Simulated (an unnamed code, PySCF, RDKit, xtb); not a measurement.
**Isomers of B3N4H6Br, a sample narrowed down**

Which of a sample of isomers of B3N4H6Br is the most stable in the gas at 298.15 K, and what are its properties? The sample is small against all isomers, and the most stable one of this formula need not be in it.

Plan: many cheap relaxations first (GFN2-xTB), then density-functional screening, relaxation at B3LYP-D3(BJ)/def2-SVP, vibrations (at GFN2-xTB) and a final energy. The numbers are computed, not measured.

### 1 Drawing up candidates

Isomers were taken from a list of plausible structures; this is a sample, not all of them. That gives 3 candidates.

| label | SMILES | spin |
| --- | --- | --- |
| c218 | NB1NBNB(Br)N1 | singlet |
| c369 | NN1BNB(Br)NB1 | singlet |
| c953 | NN1BNBNB1Br | singlet |

Candidates are built by distance geometry, with a force field where one applies, in up to four conformers (letters a to d).

### 2 Search with GFN2-xTB

All 12 starts are relaxed the same way. One of them, c218c (taken from a list of positional isomers, embedded by distance geometry and UFF), in full:

Input file start.xyz:

```xyz
14
c218c
B      2.309783     0.581923    -0.763379
B      0.723738     1.357393     1.032435
B      2.715412     0.030816     1.587376
Br     4.274490     0.349410     2.848354
N      3.082677     1.207580    -1.864289
N      0.914379     0.964194    -0.435199
N      1.299885     0.384153     2.053751
N      2.954958    -0.425138     0.146716
H      2.476472     1.891572    -2.347223
H      3.867863     1.759044    -1.451974
H      0.591094     1.885468    -1.021966
H     -0.242545     1.978628     1.343231
H      0.762902    -0.438566     2.093815
H      3.992835    -0.467897    -0.005773
```

Command:

```console
$ xtb start.xyz --gfn 2 --opt
```

Log, shortened:

```text
* xtb version 6.7.1
[...]
          :  # basis functions                  44          :
[...]
          :  # electrons                        42          :
[...]
          :  Hamiltonian                  GFN2-xTB          :
[...]
          :  net charge                          0          :
          :  unpaired electrons                  0          :
[...]
   *** convergence criteria satisfied after 16 iterations ***
[...]
   *** GEOMETRY OPTIMIZATION CONVERGED AFTER 26 ITERATIONS ***
[...]
   *** convergence criteria satisfied after 3 iterations ***
[...]
         ::                     SUMMARY                     ::
         :::::::::::::::::::::::::::::::::::::::::::::::::::::
         :: total energy             -22.798492737903 Eh    ::
         :: gradient norm              0.000305817709 Eh/a0 ::
         :: HOMO-LUMO gap              5.381721566918 eV    ::
         ::.................................................::
         :: SCC energy               -23.039885903790 Eh    ::
         :: -> isotropic ES            0.115741615820 Eh    ::
         :: -> anisotropic ES          0.005669528533 Eh    ::
         :: -> anisotropic XC         -0.013340794566 Eh    ::
         :: -> dispersion             -0.010364742439 Eh    ::
         :: repulsion energy           0.241393165887 Eh    ::
         :: add. restraining           0.000000000000 Eh    ::
         :: total charge               0.000000000000 e     ::
         :::::::::::::::::::::::::::::::::::::::::::::::::::::
[...]
        21        2.0000           -0.3872016             -10.5363 (HOMO)
        22                         -0.1894270              -5.1546 (LUMO)
[...]
     #   Z          covCN         q      C6AA      α(0)
     1   5          2.542     0.325    17.738     7.250
     2   5          2.641     0.279    17.544     7.066
     3   5          2.555     0.373    16.949     7.060
     4  35          0.919    -0.291   193.131    22.407
     5   7          2.562    -0.370    29.570     8.076
     6   7          2.543    -0.320    28.274     7.897
     7   7          2.577    -0.328    28.468     7.924
     8   7          2.579    -0.336    28.660     7.951
     9   1          0.861     0.154     1.375     1.837
    10   1          0.861     0.156     1.364     1.829
    11   1          0.860     0.153     1.379     1.839
    12   1          0.938    -0.121     6.339     3.936
    13   1          0.860     0.165     1.306     1.790
    14   1          0.860     0.161     1.326     1.804
[...]
molecular dipole:
                 x           y           z       tot (Debye)
 q only:       -0.296       0.614      -1.309
   full:       -0.839       1.168      -2.245       6.777
molecular quadrupole (traceless):
[...]
          | TOTAL ENERGY              -22.798492737903 Eh   |
          | GRADIENT NORM               0.000305817709 Eh/α |
          | HOMO-LUMO GAP               5.381721566918 eV   |
           -------------------------------------------------
[...]
```

### 3 What the search left

12 of the 12 relaxations converged; 9 ended on a minimum already found. 3 distinct structures remain:

| label | start | SMILES after | spin | energy (kcal/mol) |
| --- | --- | --- | --- | --- |
| c218c | drawn | NB1NBNB(Br)N1 | singlet | 0.0 |
| c369d | drawn | NN1BNB(Br)NB1 | singlet | 36.4 |
| c953d | drawn | NN1BNBNB1Br | singlet | 37.1 |

### 4 Screening with a density functional

A choice of the minima (the low ones first, few conformers of a pattern, up to a cap) and the lowest that fell apart get a single point at r2SCAN-D4/def2-SVP on the tight-binding geometry, and one at HF/STO-3G for comparison. The lowest singlets are also tried as triplets at the same geometry (label ending in t). The first, c218c:

Input file input.yaml:

```yaml
basis:
  gaussian:
    orbitals: def2-SVP
crystal:
  periodic: [false, false, false]
  atoms:
    - {symbol: B, position_ang: [2.453121, 1.018769, -0.656072]}
    - {symbol: B, position_ang: [0.536473, 1.063839, 0.955127]}
    - {symbol: B, position_ang: [2.703488, 0.046347, 1.613209]}
    - {symbol: Br, position_ang: [3.772760, -0.836238, 2.918207]}
    - {symbol: N, position_ang: [2.992699, 1.321760, -1.915310]}
    - {symbol: N, position_ang: [1.105619, 1.352304, -0.300393]}
    - {symbol: N, position_ang: [1.369242, 0.401844, 1.904899]}
    - {symbol: "N", position_ang: [3.235584, 0.351704, 0.350640]}
    - {symbol: H, position_ang: [2.476074, 1.786612, -2.638787]}
    - {symbol: H, position_ang: [3.932469, 1.097174, -2.186023]}
    - {symbol: H, position_ang: [0.541057, 1.819284, -0.992379]}
    - {symbol: H, position_ang: [-0.568777, 1.347889, 1.220574]}
    - {symbol: H, position_ang: [0.985361, 0.183692, 2.812497]}
    - {symbol: H, position_ang: [4.188772, 0.103599, 0.129686]}
hamiltonian:
  xc: r2scan
  dispersion: d4
scf:
  lower_state_search: "off"
output: {orbitals: {seedname: orbitals}}
```

Command:

```console
$ dft run input.yaml --threads 2 --pin off --max-ram 5220MiB --events-out events.jsonl --progress --plain --runs-dir runs
```

Log, shortened:

```text
Warning: RAYON_NUM_THREADS=2 ignored (pool sized by the plan → 2); use --threads N
Functional definition: r2SCAN
  name "r2SCAN"
[...]
1843 factors; their error is unknown
[...]
mean field -78123.02281868 eV, -2870.9681348998 hartree, gradient 3.1e-6 eV, S^2 0.000000; 0 other end points of the search recorded, 0 dependent functions left out
reference -78123.02283003 eV, -2870.9681353170 hartree; 42, 42 occupied and 118, 118 virtual orbitals, 1843 factors
Total energy: -78123.12619353 eV, -2870.9719338553 hartree
Checks for a lower state left out: stability, starts, cluster_reference, orbital_swaps, neighbouring_geometries, increment
```

Run time: 5.7 s. Hardware: 2 threads of Arm Neoverse V2, shared host; peak memory 0.23 GiB.

Relative energies in kcal/mol, each column from its lowest structure that stays in one piece:

| label | SMILES | spin | GFN2-xTB | HF/STO-3G | r2SCAN-D4/def2-SVP |
| --- | --- | --- | --- | --- | --- |
| c218c | NB1NBNB(Br)N1 | singlet | 0.0 | 0.0 | 0.0 |
| c953d | NN1BNBNB1Br | singlet | 37.1 | 52.8 | 63.7 |
| c369d | NN1BNB(Br)NB1 | singlet | 36.4 | 52.4 | 64.0 |
| c218ct | NB1NBNB(Br)N1 | triplet | – | – | 135.6 |
| c369dt | NN1BNB(Br)NB1 | triplet | – | – | 170.9 |
| c953dt | NN1BNBNB1Br | triplet | – | – | 176.3 |

### 5 Refinement at B3LYP-D3(BJ)/def2-SVP

3 candidates are relaxed at B3LYP-D3(BJ)/def2-SVP (chosen among the lowest in one piece). The first, c218c:

Changes to input.yaml since step 4:

```diff
@@ -1,4 +1 @@
-basis:
-  gaussian:
-    orbitals: def2-SVP
 crystal:
@@ -10,3 +7,3 @@
     - {symbol: Br, position_ang: [3.772760, -0.836238, 2.918207]}
-    - {symbol: N, position_ang: [2.992699, 1.321760, -1.915310]}
+    - {symbol: "N", position_ang: [2.992699, 1.321760, -1.915310]}
     - {symbol: N, position_ang: [1.105619, 1.352304, -0.300393]}
@@ -20,7 +17,6 @@
     - {symbol: H, position_ang: [4.188772, 0.103599, 0.129686]}
-hamiltonian:
-  xc: r2scan
-  dispersion: d4
-scf:
-  lower_state_search: "off"
-output: {orbitals: {seedname: orbitals}}
+basis:
+  gaussian: {orbitals: def2-SVP}
+relax: {f_tol: 0.006}
+scf: {lower_state_search: "off"}
+hamiltonian: {xc: {name: B3LYP}, dispersion: d3bj}
```

Command:

```console
$ dft run input.yaml --threads 2 --pin off --max-ram 5220MiB --events-out events.jsonl --progress --plain --runs-dir runs
```

Log, shortened:

```text
Warning: RAYON_NUM_THREADS=2 ignored (pool sized by the plan → 2); use --threads N
[...]
Functional definition: B3LYP
  name "B3LYP"
[...]
1803 factors; integrals over basis functions are off by at most 2.8e-4 eV
[...]
mean field -78128.83016982 eV, -2871.1815511176 hartree, gradient 3.2e-6 eV, S^2 0.000000; 0 other end points of the search recorded, 0 dependent functions left out
[...]
reference -78128.83047200 eV, -2871.1815622228 hartree; 42, 42 occupied and 118, 118 virtual orbitals, 1803 factors
relax step   1: F+E_penalty+E_count = -78129.50484703 eV  Δ(F+E_penalty+E_count) = +0.000e0 eV  max|allowed force component| = 8.462e-1 eV/Å  Δτ_max = 0.0000 Å  (17 SCF iters, accepted)
[...]
relax step   4: F+E_penalty+E_count = -78129.58097545 eV  Δ(F+E_penalty+E_count) = -6.669e-4 eV  max|allowed force component| = 1.975e-2 eV/Å  Δτ_max = 0.0106 Å  (22 SCF iters, accepted)
[...]
Atom 5 at     1.099979     1.359280    -0.310683 Å, force     0.004485    -0.002487     0.002562 eV/Å
Atom 6 at     1.359850     0.397610     1.923285 Å, force    -0.005690     0.000465     0.003756 eV/Å
Atom 7 at     3.239843     0.352225     0.348267 Å, force     0.000467     0.000339    -0.001452 eV/Å
Atom 8 at     2.479516     1.796574    -2.673486 Å, force     0.000710    -0.000212    -0.000225 eV/Å
Atom 9 at     3.949748     1.102368    -2.215385 Å, force     0.000374     0.000011    -0.000216 eV/Å
Atom 10 at     0.513251     1.829464    -0.989640 Å, force    -0.000178     0.000992    -0.001906 eV/Å
Atom 11 at    -0.606579     1.360813     1.221112 Å, force     0.000306    -0.002377     0.005900 eV/Å
Atom 12 at     0.981816     0.174607     2.835436 Å, force     0.001825     0.000176    -0.002159 eV/Å
Atom 13 at     4.199509     0.090337     0.156907 Å, force    -0.000016    -0.000048    -0.000351 eV/Å
Dipole moment:    -0.008522     0.266591    -0.676161 e Å
Checks for a lower state left out: stability, starts, cluster_reference, orbital_swaps, neighbouring_geometries, increment
```

Wall time 31 s (2 threads of Arm Neoverse V2, shared host); peak memory 0.47 GiB.

Energy change by step (eV): 0.0000, -0.0671, -0.0755, -0.0761, -0.0762.

After the run. Bond lengths: B3–Br4 1.961 Å, B1–N5 1.416 Å, B1–N6 1.447 Å, B2–N6 1.421 Å, B2–N7 1.434 Å, B3–N7 1.422 Å, B1–N8 1.450 Å, B3–N8 1.414 Å, N5–H9 1.011 Å, N5–H10 1.011 Å, N6–H11 1.013 Å, B2–H12 1.207 Å, N7–H13 1.012 Å, N8–H14 1.013 Å. Some angles: Br4–B3–N7 120.1°, Br4–B3–N8 120.1°, N7–B3–N8 119.8°, N5–B1–N6 122.3°, N5–B1–N8 121.8°, N6–B1–N8 115.9°, B1–N6–B2 123.4°, N6–B2–N7 117.9°, B2–N7–B3 121.1°, B1–N8–B3 122.0°.

### 6 The relaxed candidates

| label | spin | r2SCAN-D4/def2-SVP (kcal/mol) | B3LYP-D3(BJ)/def2-SVP, relaxed (kcal/mol) | time |
| --- | --- | --- | --- | --- |
| c218c | singlet | 0.0 | 0.0 | 31 s |
| c369d | singlet | 64.0 | 60.6 | 3.4 min |
| c953d | singlet | 63.7 | 61.9 | 36 s |

c218c: Bond lengths: B3–Br4 1.961 Å, B1–N5 1.416 Å, B1–N6 1.447 Å, B2–N6 1.421 Å, B2–N7 1.434 Å, B3–N7 1.422 Å, B1–N8 1.450 Å, B3–N8 1.414 Å, N5–H9 1.011 Å, N5–H10 1.011 Å, N6–H11 1.013 Å, B2–H12 1.207 Å, N7–H13 1.012 Å, N8–H14 1.013 Å. Some angles: Br4–B3–N7 120.1°, Br4–B3–N8 120.1°, N7–B3–N8 119.8°, N5–B1–N6 122.3°, N5–B1–N8 121.8°, N6–B1–N8 115.9°, B1–N6–B2 123.4°, N6–B2–N7 117.9°, B2–N7–B3 121.1°, B1–N8–B3 122.0°.

c369d: Bond lengths: B2–Br4 1.952 Å, B1–N6 1.432 Å, B3–N6 1.434 Å, N5–N6 1.433 Å, B1–N7 1.428 Å, B2–N7 1.423 Å, B2–N8 1.419 Å, B3–N8 1.433 Å, N5–H9 1.021 Å, N5–H10 1.021 Å, B1–H11 1.207 Å, N7–H12 1.013 Å, N8–H13 1.013 Å, B3–H14 1.201 Å. Some angles: Br4–B2–N7 120.5°, Br4–B2–N8 120.9°, N7–B2–N8 118.5°, B1–N6–B3 122.0°, B1–N6–N5 121.0°, B3–N6–N5 117.0°, N6–B1–N7 118.1°, N6–B3–N8 117.3°, B1–N7–B2 121.7°, B2–N8–B3 122.4°.

c953d: Bond lengths: B3–Br4 1.953 Å, B1–N6 1.433 Å, B3–N6 1.427 Å, N5–N6 1.427 Å, B1–N7 1.426 Å, B2–N7 1.427 Å, B2–N8 1.428 Å, B3–N8 1.423 Å, N5–H9 1.020 Å, N5–H10 1.022 Å, B1–H11 1.207 Å, N7–H12 1.013 Å, B2–H13 1.205 Å, N8–H14 1.013 Å. Some angles: Br4–B3–N6 120.5°, Br4–B3–N8 119.8°, N6–B3–N8 119.6°, B1–N6–B3 119.7°, B1–N6–N5 119.3°, B3–N6–N5 120.7°, N6–B1–N7 118.8°, B1–N7–B2 123.0°, N7–B2–N8 116.3°, B2–N8–B3 122.5°.

### 7 Vibrations and thermal terms

The lowest few in one piece go on as finalists. In this search the thermal terms come from GFN2-xTB at its own nearest minimum. The first, c218c:

Input file start.xyz:

```xyz
14
c218c
B      2.459907     1.023681    -0.672954
B      0.533637     1.063235     0.958747
B      2.703333     0.044666     1.619672
Br     3.807824    -0.865615     2.959745
N      3.002308     1.329334    -1.945148
N      1.099979     1.359280    -0.310683
N      1.359850     0.397610     1.923285
N      3.239843     0.352225     0.348267
H      2.479516     1.796574    -2.673486
H      3.949748     1.102368    -2.215385
H      0.513251     1.829464    -0.989640
H     -0.606579     1.360813     1.221112
H      0.981816     0.174607     2.835436
H      4.199509     0.090337     0.156907
```

Command:

```console
$ xtb start.xyz --gfn 2 --ohess tight
```

Log, shortened:

```text
* xtb version 6.7.1
[...]
          :  # basis functions                  44          :
[...]
          :  # electrons                        42          :
[...]
          :  Hamiltonian                  GFN2-xTB          :
[...]
          :  net charge                          0          :
          :  unpaired electrons                  0          :
[...]
   *** convergence criteria satisfied after 14 iterations ***
[...]
   *** GEOMETRY OPTIMIZATION CONVERGED AFTER 7 ITERATIONS ***
[...]
   *** convergence criteria satisfied after 3 iterations ***
[...]
         ::                     SUMMARY                     ::
         :::::::::::::::::::::::::::::::::::::::::::::::::::::
         :: total energy             -22.798493047160 Eh    ::
         :: gradient norm              0.000064057192 Eh/a0 ::
         :: HOMO-LUMO gap              5.381430072377 eV    ::
         ::.................................................::
         :: SCC energy               -23.039899587993 Eh    ::
         :: -> isotropic ES            0.115743968845 Eh    ::
         :: -> anisotropic ES          0.005666084674 Eh    ::
         :: -> anisotropic XC         -0.013343988017 Eh    ::
         :: -> dispersion             -0.010364877306 Eh    ::
         :: repulsion energy           0.241406540833 Eh    ::
         :: add. restraining           0.000000000000 Eh    ::
         :: total charge               0.000000000000 e     ::
         :::::::::::::::::::::::::::::::::::::::::::::::::::::
[...]
        21        2.0000           -0.3871939             -10.5361 (HOMO)
        22                         -0.1894299              -5.1546 (LUMO)
[...]
molecular dipole:
                 x           y           z       tot (Debye)
 q only:       -0.296       0.614      -1.309
   full:       -0.839       1.169      -2.244       6.775
molecular quadrupole (traceless):
[...]
          | TOTAL ENERGY              -22.798493047166 Eh   |
          | TOTAL ENTHALPY            -22.690288628281 Eh   |
          | TOTAL FREE ENERGY         -22.733400856972 Eh   |
          | GRADIENT NORM               0.000064348341 Eh/α |
[...]
```

### 8 Zero-point energy and free-energy terms

As xtb prints them, at 298.15 K, with its own treatment of low modes:

| label | SMILES | spin | lowest mode (cm⁻¹) | zero-point (kcal/mol) | G − E (kcal/mol) |
| --- | --- | --- | --- | --- | --- |
| c218c | NB1NBNB(Br)N1 | singlet | 109 | 62.0 | 40.8 |
| c369d | NN1BNB(Br)NB1 | singlet | 169i | 60.8 | 39.9 |
| c953d | NN1BNBNB1Br | singlet | 94 | 61.0 | 39.8 |

c369d keeps an imaginary mode, so the thermal terms were not taken at a true minimum.

### 9 The final energy

Single points at CCSD(T)/def2-SVP + MP2/def2-TZVPP - MP2/def2-SVP on the refined geometries decide the order.

c218c, CCSD(T)/def2-SVP:

Input file input.yaml:

```yaml
crystal:
  periodic: [false, false, false]
  atoms:
    - {symbol: B, position_ang: [2.459907, 1.023681, -0.672954]}
    - {symbol: B, position_ang: [0.533637, 1.063235, 0.958747]}
    - {symbol: B, position_ang: [2.703333, 0.044666, 1.619672]}
    - {symbol: Br, position_ang: [3.807824, -0.865615, 2.959745]}
    - {symbol: N, position_ang: [3.002308, 1.329334, -1.945148]}
    - {symbol: N, position_ang: [1.099979, 1.359280, -0.310683]}
    - {symbol: N, position_ang: [1.359850, 0.397610, 1.923285]}
    - {symbol: "N", position_ang: [3.239843, 0.352225, 0.348267]}
    - {symbol: H, position_ang: [2.479516, 1.796574, -2.673486]}
    - {symbol: H, position_ang: [3.949748, 1.102368, -2.215385]}
    - {symbol: H, position_ang: [0.513251, 1.829464, -0.989640]}
    - {symbol: H, position_ang: [-0.606579, 1.360813, 1.221112]}
    - {symbol: H, position_ang: [0.981816, 0.174607, 2.835436]}
    - {symbol: H, position_ang: [4.199509, 0.090337, 0.156907]}
basis:
  gaussian:
    orbitals: def2-SVP
correlation:
  method: ccsd_t
  frozen_orbitals: {H: 0, B: 1, "N": 1, Br: 9}
```

Command:

```console
$ dft run input.yaml --threads 2 --pin off --max-ram 5220MiB --events-out events.jsonl --progress --plain --runs-dir runs
```

Log, shortened:

```text
Warning: RAYON_NUM_THREADS=2 ignored (pool sized by the plan → 2); use --threads N
Functional definition: HF
  name "HF"
[...]
1611 factors; integrals over basis functions are off by at most 1.1e-3 eV
[...]
mean field -78031.22957489 eV, -2867.5947954102 hartree, gradient 8.3e-6 eV, S^2 0.000000; 0 other end points of the search recorded, 0 dependent functions left out
16 core orbitals not correlated: weight in the atoms' cores, before any rotation towards them, 1.000 or more for the frozen orbitals, at most 0.000 for the correlated occupied ones
reference -78031.22957489 eV, -2867.5947954102 hartree; 26, 26 occupied and 118, 118 virtual orbitals, 1611 factors
second order -30.62264875 eV of doubles, -0.00000000 eV of singles
cycle   1  -31.05906908 eV  change   -4.4e-1 eV  update   1.2e-1
[...]
cycle   9  -31.88521345 eV  change   -2.5e-5 eV  update   2.5e-5
perturbative correction -0.97025800 eV, -0.0356563239 hartree
Total energy: -78064.08504634 eV, -2868.8022117157 hartree
```

Wall time 2.3 min (2 threads of Arm Neoverse V2, shared host); peak memory 1.7 GiB.

### 10 c218c at MP2/def2-TZVPP

Changes to input.yaml since step 9:

```diff
@@ -7,6 +7,6 @@
     - {symbol: Br, position_ang: [3.807824, -0.865615, 2.959745]}
-    - {symbol: N, position_ang: [3.002308, 1.329334, -1.945148]}
+    - {symbol: "N", position_ang: [3.002308, 1.329334, -1.945148]}
     - {symbol: N, position_ang: [1.099979, 1.359280, -0.310683]}
     - {symbol: N, position_ang: [1.359850, 0.397610, 1.923285]}
-    - {symbol: "N", position_ang: [3.239843, 0.352225, 0.348267]}
+    - {symbol: N, position_ang: [3.239843, 0.352225, 0.348267]}
     - {symbol: H, position_ang: [2.479516, 1.796574, -2.673486]}
@@ -19,5 +19,5 @@
   gaussian:
-    orbitals: def2-SVP
+    orbitals: def2-TZVPP
 correlation:
-  method: ccsd_t
+  method: mp2
   frozen_orbitals: {H: 0, B: 1, "N": 1, Br: 9}
```

Command:

```console
$ dft run input.yaml --threads 2 --pin off --max-ram 5220MiB --events-out events.jsonl --progress --plain --runs-dir runs
```

Log:

```text
Warning: RAYON_NUM_THREADS=2 ignored (pool sized by the plan → 2); use --threads N
[... 2 set-up lines as earlier in the session ...]
  exchange = exact_x
  correlation = 0
2141 factors; integrals over basis functions are off by at most 1.3e-3 eV
mean field evaluation 1: about -78040.9197 eV, gradient 6.0e1 eV
mean field evaluation 2: about -78041.1702 eV, gradient 6.0e1 eV
mean field evaluation 4: about -78048.7484 eV, gradient 4.7e0 eV
mean field evaluation 8: about -78048.8321 eV, gradient 3.1e-1 eV
mean field -78048.83241589 eV, -2868.2416878853 hartree, gradient 1.6e-6 eV, S^2 0.000000; 0 other end points of the search recorded, 0 dependent functions left out
16 core orbitals not correlated: weight in the atoms' cores, before any rotation towards them, 1.000 or more for the frozen orbitals, at most 0.000 for the correlated occupied ones
reference -78048.83241589 eV, -2868.2416878853 hartree; 26, 26 occupied and 307, 307 virtual orbitals, 2141 factors
second order -37.56179989 eV of doubles, -0.00000000 eV of singles
Total energy: -78086.39421578 eV, -2869.6220585709 hartree
```

Run time: 23 s. Hardware: 2 threads of Arm Neoverse V2, shared host; peak memory 1.4 GiB.

(Continued in part 2 of 2.)
